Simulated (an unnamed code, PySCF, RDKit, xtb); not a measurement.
**Which structure has the formula CaCl?**

Given the formula CaCl (odd number of electrons) and nothing else, which arrangement of the atoms is the most stable in the gas at 298.15 K, and what are its properties?

The funnel: GFN2-xTB relaxations, single points with a density functional, relaxations at PBE0-D4/def2-TZVP, harmonic vibrations, and a last energy at a higher level. All values are calculated.

2 further runs of the same task are left out: 2 set aside as unsound or not needed.

## 1. Possible bonding patterns

All bonding patterns within simple valence rules are listed by program: one Lewis structure each, at most two rings and one unusual centre or charged pair. O–O, O–halogen and N–halogen bonds and N–N–N chains are not drawn. That gives 1 candidate.

```
label    SMILES     spin
 c524  [Cl][Ca]  doublet
```

Candidates are built by distance geometry, with a force field where one applies, in up to four conformers (letters a to d). 2 starts with atoms placed at random are added, to find patterns that the rules miss.

## 2. Search with GFN2-xTB

All 4 starts are relaxed the same way. One of them, c731 (atoms placed at random), in full:

The input, start.xyz:

```xyz
2
c731
Ca     0.072810    -0.769280     0.496500
Cl     0.557040     0.936680    -1.067710
```

Command:

```console
$ xtb start.xyz --gfn 2 --opt --uhf 1
```

The program printed (excerpt; [...] marks lines left out):

```text
* xtb version 6.7.1
[...]
          :  # basis functions                  20          :
[...]
          :  # electrons                         9          :
[...]
          :  Hamiltonian                  GFN2-xTB          :
[...]
          :  net charge                          0          :
          :  unpaired electrons                  1          :
[...]
   *** convergence criteria satisfied after 14 iterations ***
[...]
   *** GEOMETRY OPTIMIZATION CONVERGED AFTER 1 ITERATIONS ***
[...]
   *** convergence criteria satisfied after 3 iterations ***
[...]
         ::                     SUMMARY                     ::
         :::::::::::::::::::::::::::::::::::::::::::::::::::::
         :: total energy              -5.038059016197 Eh    ::
         :: gradient norm              0.000088610319 Eh/a0 ::
         :: HOMO-LUMO gap              4.116013212212 eV    ::
         ::.................................................::
         :: SCC energy                -5.041230116085 Eh    ::
         :: -> isotropic ES            0.046799144065 Eh    ::
         :: -> anisotropic ES          0.000331007942 Eh    ::
         :: -> anisotropic XC         -0.000450585436 Eh    ::
         :: -> dispersion             -0.001125392937 Eh    ::
         :: repulsion energy           0.003171099888 Eh    ::
         :: add. restraining           0.000000000000 Eh    ::
         :: total charge               0.000000000000 e     ::
         :::::::::::::::::::::::::::::::::::::::::::::::::::::
[...]
         5        1.0000           -0.2973960              -8.0926 (HOMO)
         6                         -0.1461353              -3.9765 (LUMO)
[...]
     #   Z          covCN         q      C6AA      α(0)
     1  20          0.696     0.503  1306.525   145.182
     2  17          0.696    -0.503   115.433    16.432
[...]
     #   Z sym  total        # sym  WBO       # sym  WBO       # sym  WBO
 ---------------------------------------------------------------------------
     1  20      0.894 --     2      0.894
     2  17      0.894 --     1      0.894
 ---------------------------------------------------------------------------
[...]
molecular dipole:
                 x           y           z       tot (Debye)
 q only:       -0.461      -1.622       1.488
   full:       -0.379      -1.336       1.225       4.707
molecular quadrupole (traceless):
[...]
          | TOTAL ENERGY               -5.038059016197 Eh   |
          | GRADIENT NORM               0.000088610319 Eh/α |
          | HOMO-LUMO GAP               4.116013212212 eV   |
           -------------------------------------------------
[...]
```

## 3. The minima found

4 of the 4 relaxations converged; 3 ended on a minimum already found. 1 distinct structure remains:

```
label             start  SMILES after     spin  energy (kcal/mol)
 c731  random and drawn      [Cl][Ca]  doublet                0.0
```

GFN2-xTB has no spin polarisation, so it can't rank spin states and is rough for open shells.

## 4. Single points on the low minima

A choice of the minima (the low ones first, few conformers of a pattern, up to a cap) and the lowest that fell apart get a single point at r2SCAN-D4/def2-SVP on the tight-binding geometry, and one at HF/STO-3G for comparison. The first, c731:

The input, input.yaml:

```yaml
crystal:
  periodic: [false, false, false]
  atoms:
    - {symbol: Ca, position_ang: [0.072810, -0.769280, 0.496500]}
    - {symbol: Cl, position_ang: [0.557040, 0.936680, -1.067710]}
basis:
  gaussian:
    orbitals: def2-SVP
magnetization:
  spin_polarized: true
  initial_magnetization: 1
scf:
  lower_state_search: off
hamiltonian:
  xc: r2scan
  dispersion: d4
```

Command:

```console
$ dft run input.yaml --threads 1 --pin off --max-ram 2610MiB --events-out events.jsonl --progress --plain --runs-dir runs
```

The program printed (excerpt; [...] marks lines left out):

```text
Warning: RAYON_NUM_THREADS=1 ignored (pool sized by the plan → 1); use --threads N
Functional definition: r2SCAN
  name "r2SCAN"
[...]
479 factors; their error is unknown
[...]
mean field -30954.47662625 eV, -1137.5560343169 hartree, gradient 1.6e-6 eV, S^2 0.750351; 0 other end points of the search recorded, 0 dependent functions left out
reference -30954.47667114 eV, -1137.5560359665 hartree; 19, 18 occupied and 23, 24 virtual orbitals, 479 factors
Total energy: -30954.48608746 eV, -1137.5563820098 hartree
Checks for a lower state left out: stability, starts, cluster_reference, orbital_swaps, neighbouring_geometries, increment
```

Run time: 1.9 s. Hardware: 1 thread of Arm Neoverse V2, shared host.

Relative energies in kcal/mol, each column from its lowest structure that stays in one piece:

| label | SMILES | spin | GFN2-xTB | HF/STO-3G | r2SCAN-D4/def2-SVP |
| --- | --- | --- | --- | --- | --- |
| c731 | [Cl][Ca] | doublet | 0.0 | 0.0 | 0.0 |

## 5. Refinement at PBE0-D4/def2-TZVP

1 candidate is relaxed at PBE0-D4/def2-TZVP (chosen among the lowest in one piece). The first, c731:

The input, input.yaml:

```yaml
basis:
  gaussian:
    orbitals: def2-TZVP
crystal:
  periodic: [false, false, false]
  atoms:
    - {symbol: Ca, position_ang: [0.072810, -0.769280, 0.496500]}
    - {symbol: Cl, position_ang: [0.557040, 0.936680, -1.067710]}
magnetization:
  spin_polarized: true
  initial_magnetization: 1
hamiltonian:
  xc: {name: PBE0}
  dispersion: d4
relax:
  f_tol: 0.003
```

Command:

```console
$ dft run input.yaml --threads 1 --pin off --max-ram 2610MiB --events-out events.jsonl --progress --plain --runs-dir runs
```

The program printed (excerpt; [...] marks lines left out):

```text
Warning: RAYON_NUM_THREADS=1 ignored (pool sized by the plan → 1); use --threads N
[...]
Functional definition: PBE0
  name "PBE0"
[...]
645 factors; integrals over basis functions are off by at most 3.7e-4 eV
[...]
mean field -30953.83373759 eV, -1137.5324085942 hartree, gradient 3.7e-5 eV, S^2 0.750220; 0 other end points of the search recorded, 0 dependent functions left out
[...]
reference -30953.83376755 eV, -1137.5324096955 hartree; 19, 18 occupied and 54, 55 virtual orbitals, 645 factors
relax step   1: F+E_penalty+E_count = -30953.87915637 eV  Δ(F+E_penalty+E_count) = +0.000e0 eV  max|allowed force component| = 5.106e-1 eV/Å  Δτ_max = 0.0000 Å  (29 SCF iters, accepted)
[...]
relax step   2: F+E_penalty+E_count = -30953.90127579 eV  Δ(F+E_penalty+E_count) = -2.212e-2 eV  max|allowed force component| = 1.363e-2 eV/Å  Δτ_max = 0.0336 Å  (32 SCF iters, accepted)
[...]
relax step   3: F+E_penalty+E_count = -30953.90129462 eV  Δ(F+E_penalty+E_count) = -1.883e-5 eV  max|allowed force component| = 2.140e-4 eV/Å  Δτ_max = 0.0010 Å  (24 SCF iters, accepted)
645 factors; integrals over basis functions are off by at most 3.6e-4 eV
[...]
mean field -30953.85600827 eV, -1137.5332270268 hartree, gradient 5.8e-5 eV, S^2 0.750216; 1 other end points of the search recorded, 0 dependent functions left out
[...]
reference -30953.85603835 eV, -1137.5332281321 hartree; 19, 18 occupied and 54, 55 virtual orbitals, 645 factors
Total energy: -30953.90132470 eV, -1137.5348923747 hartree
Atom 0 at     0.066128    -0.792820     0.518084 Å, force    -0.000061    -0.000214     0.000196 eV/Å
Atom 1 at     0.563722     0.960220    -1.089294 Å, force     0.000061     0.000214    -0.000196 eV/Å
Dipole moment:    -0.168063    -0.592094     0.542896 e Å
```

Wall time 11 s (1 thread of Arm Neoverse V2, shared host).

Energy change by step (eV): 0.0000, -0.0221, -0.0221.

After the run. Bond lengths: Ca1–Cl2 2.430 Å.

## 6. Ranking at PBE0-D4/def2-TZVP

| label | spin | r2SCAN-D4/def2-SVP (kcal/mol) | PBE0-D4/def2-TZVP, relaxed (kcal/mol) | time |
| --- | --- | --- | --- | --- |
| c731 | doublet | 0.0 | 0.0 | 11 s |

## 7. Harmonic analysis of the finalists

The lowest few in one piece go on as finalists. Harmonic vibrations at PBE0-D4/def2-TZVP test each finalist and give the zero-point energy and the thermal terms. The first, c731:

The input, input.yaml:

```yaml
crystal:
  periodic: [false, false, false]
  atoms:
    - {symbol: Ca, position_ang: [0.000000, 0.000000, -1.214950]}
    - {symbol: Cl, position_ang: [0.000000, 0.000000, 1.214950]}
basis:
  gaussian:
    orbitals: def2-TZVP
magnetization:
  spin_polarized: true
  initial_magnetization: 1
hamiltonian:
  xc: pbe0
  dispersion: d4
scf:
  lower_state_search: "off"
phonons: {}
```

Command:

```console
$ dft run input.yaml --threads 1 --pin off --max-ram 2610MiB --events-out events.jsonl --progress --plain --runs-dir runs
```

The program printed (excerpt; [...] marks lines left out):

```text
Warning: RAYON_NUM_THREADS=1 ignored (pool sized by the plan → 1); use --threads N
Functional definition: PBE0
  name "PBE0"
[...]
643 factors; integrals over basis functions are off by at most 3.6e-4 eV
[...]
mean field -30953.85600829 eV, -1137.5332270274 hartree, gradient 5.5e-6 eV, S^2 0.750216; 0 other end points of the search recorded, 0 dependent functions left out
[...]
reference -30953.85603837 eV, -1137.5332281328 hartree; 19, 18 occupied and 54, 55 virtual orbitals, 643 factors
[...]
643 factors; integrals over basis functions are off by at most 3.6e-4 eV
mean field -30953.85600829 eV, -1137.5332270276 hartree, gradient 3.3e-7 eV, S^2 0.750216; 0 other end points of the search recorded, 0 dependent functions left out
[...]
reference -30953.85603837 eV, -1137.5332281329 hartree; 19, 18 occupied and 54, 55 virtual orbitals, 643 factors
[...]
643 factors; integrals over basis functions are off by at most 3.6e-4 eV
[...]
reference -30953.85601462 eV, -1137.5332272603 hartree; 19, 18 occupied and 54, 55 virtual orbitals, 643 factors
[...]
643 factors; integrals over basis functions are off by at most 3.6e-4 eV
mean field -30953.85597248 eV, -1137.5332257113 hartree, gradient 1.1e-6 eV, S^2 0.750216; 0 other end points of the search recorded, 0 dependent functions left out
[...]
reference -30953.85600255 eV, -1137.5332268165 hartree; 19, 18 occupied and 54, 55 virtual orbitals, 643 factors
Total energy: -30953.90132471 eV, -1137.5348923753 hartree
Atom 0 at     0.000000     0.000000    -1.214950 Å, force    -0.000000    -0.000000    -0.000282 eV/Å
Atom 1 at     0.000000     0.000000     1.214950 Å, force    -0.000000     0.000000     0.000282 eV/Å
Dipole moment:     0.000000    -0.000000    -0.820705 e Å
Vibrations: 371.22 cm⁻¹, zero-point energy 0.023013 eV
Checks for a lower state left out: stability, starts, cluster_reference, orbital_swaps, neighbouring_geometries, increment
```

Run time: 22 s. Hardware: 1 thread of Arm Neoverse V2, shared host.

## 8. Zero-point energy and free-energy terms

At 298.15 K and 1 atm, ideal gas, rigid rotor and harmonic oscillator:

```csv
label,SMILES,spin,point group,lowest mode (cm⁻¹),zero-point (kcal/mol),G − E (kcal/mol)
c731,[Cl][Ca],doublet,C∞v,371,0.5,-14.4
```

## 9. Energies at the top level

Each finalist gets a single point at CCSD(T)/def2-TZVPP.

c731, CCSD(T)/def2-TZVPP:

The input, input.yaml:

```yaml
crystal:
  periodic: [false, false, false]
  atoms:
    - {symbol: Ca, position_ang: [0.000000, 0.000000, -1.214950]}
    - {symbol: Cl, position_ang: [0.000000, 0.000000, 1.214950]}
basis:
  gaussian:
    orbitals: def2-TZVPP
scf:
  omitted_lower_state_checks: [cluster_reference]
magnetization:
  spin_polarized: true
  initial_magnetization: 1
correlation:
  method: ccsd_t
  frozen_orbitals: {Ca: 5, Cl: 5}
```

Command:

```console
$ dft run input.yaml --threads 1 --pin off --max-ram 2610MiB --events-out events.jsonl --progress --plain --runs-dir runs
```

The program printed (excerpt; [...] marks lines left out):

```text
Warning: RAYON_NUM_THREADS=1 ignored (pool sized by the plan → 1); use --threads N
Functional definition: HF
  name "HF"
[...]
628 factors; integrals over basis functions are off by at most 1.1e-3 eV
[...]
mean field -30921.79958963 eV, -1136.3551753702 hartree, gradient 2.6e-6 eV, S^2 0.750416; 0 other end points of the search recorded, 0 dependent functions left out
10 core orbitals not correlated: weight in the atoms' cores, before any rotation towards them, 1.000 or more for the frozen orbitals, at most 0.000 for the correlated occupied ones
reference -30921.79958963 eV, -1136.3551753702 hartree; 9, 8 occupied and 59, 60 virtual orbitals, 628 factors
second order -10.32799374 eV of doubles, -0.00000000 eV of singles
cycle   1  -10.99198056 eV  change   -6.6e-1 eV  update   5.4e-2
[...]
cycle  10  -11.19290983 eV  change    1.3e-5 eV  update   1.3e-5
perturbative correction -0.32665851 eV, -0.0120044787 hartree
Total energy: -30933.31915796 eV, -1136.7785116982 hartree
Checks for a lower state left out: cluster_reference
```

Run time: 3.9 s. Hardware: 1 thread of Arm Neoverse V2, shared host.

## 10. Free energies and the winner

Energies in kcal/mol from c731; G adds the thermal terms to the CCSD(T)/def2-TZVPP energy. The columns left of the relaxed level are at the tight-binding geometries.

```
label    SMILES     spin  GFN2-xTB  HF/STO-3G  r2SCAN-D4/def2-SVP  PBE0-D4/def2-TZVP  HF/def2-TZVPP  MP2/def2-TZVPP  CCSD(T)/def2-TZVPP    G  share at equilibrium     T1
 c731  [Cl][Ca]  doublet       0.0        0.0                 0.0                0.0            0.0             0.0                 0.0  0.0               100.0 %  0.013
```

Lowest found: c731, `[Cl][Ca]`, a doublet of point group C∞v. Bond lengths: Ca1–Cl2 2.430 Å.

```xyz
2

Ca    0.0000    0.0000   -1.2149
Cl    0.0000    0.0000    1.2149
```

(Part 1 of 2 ends here.)
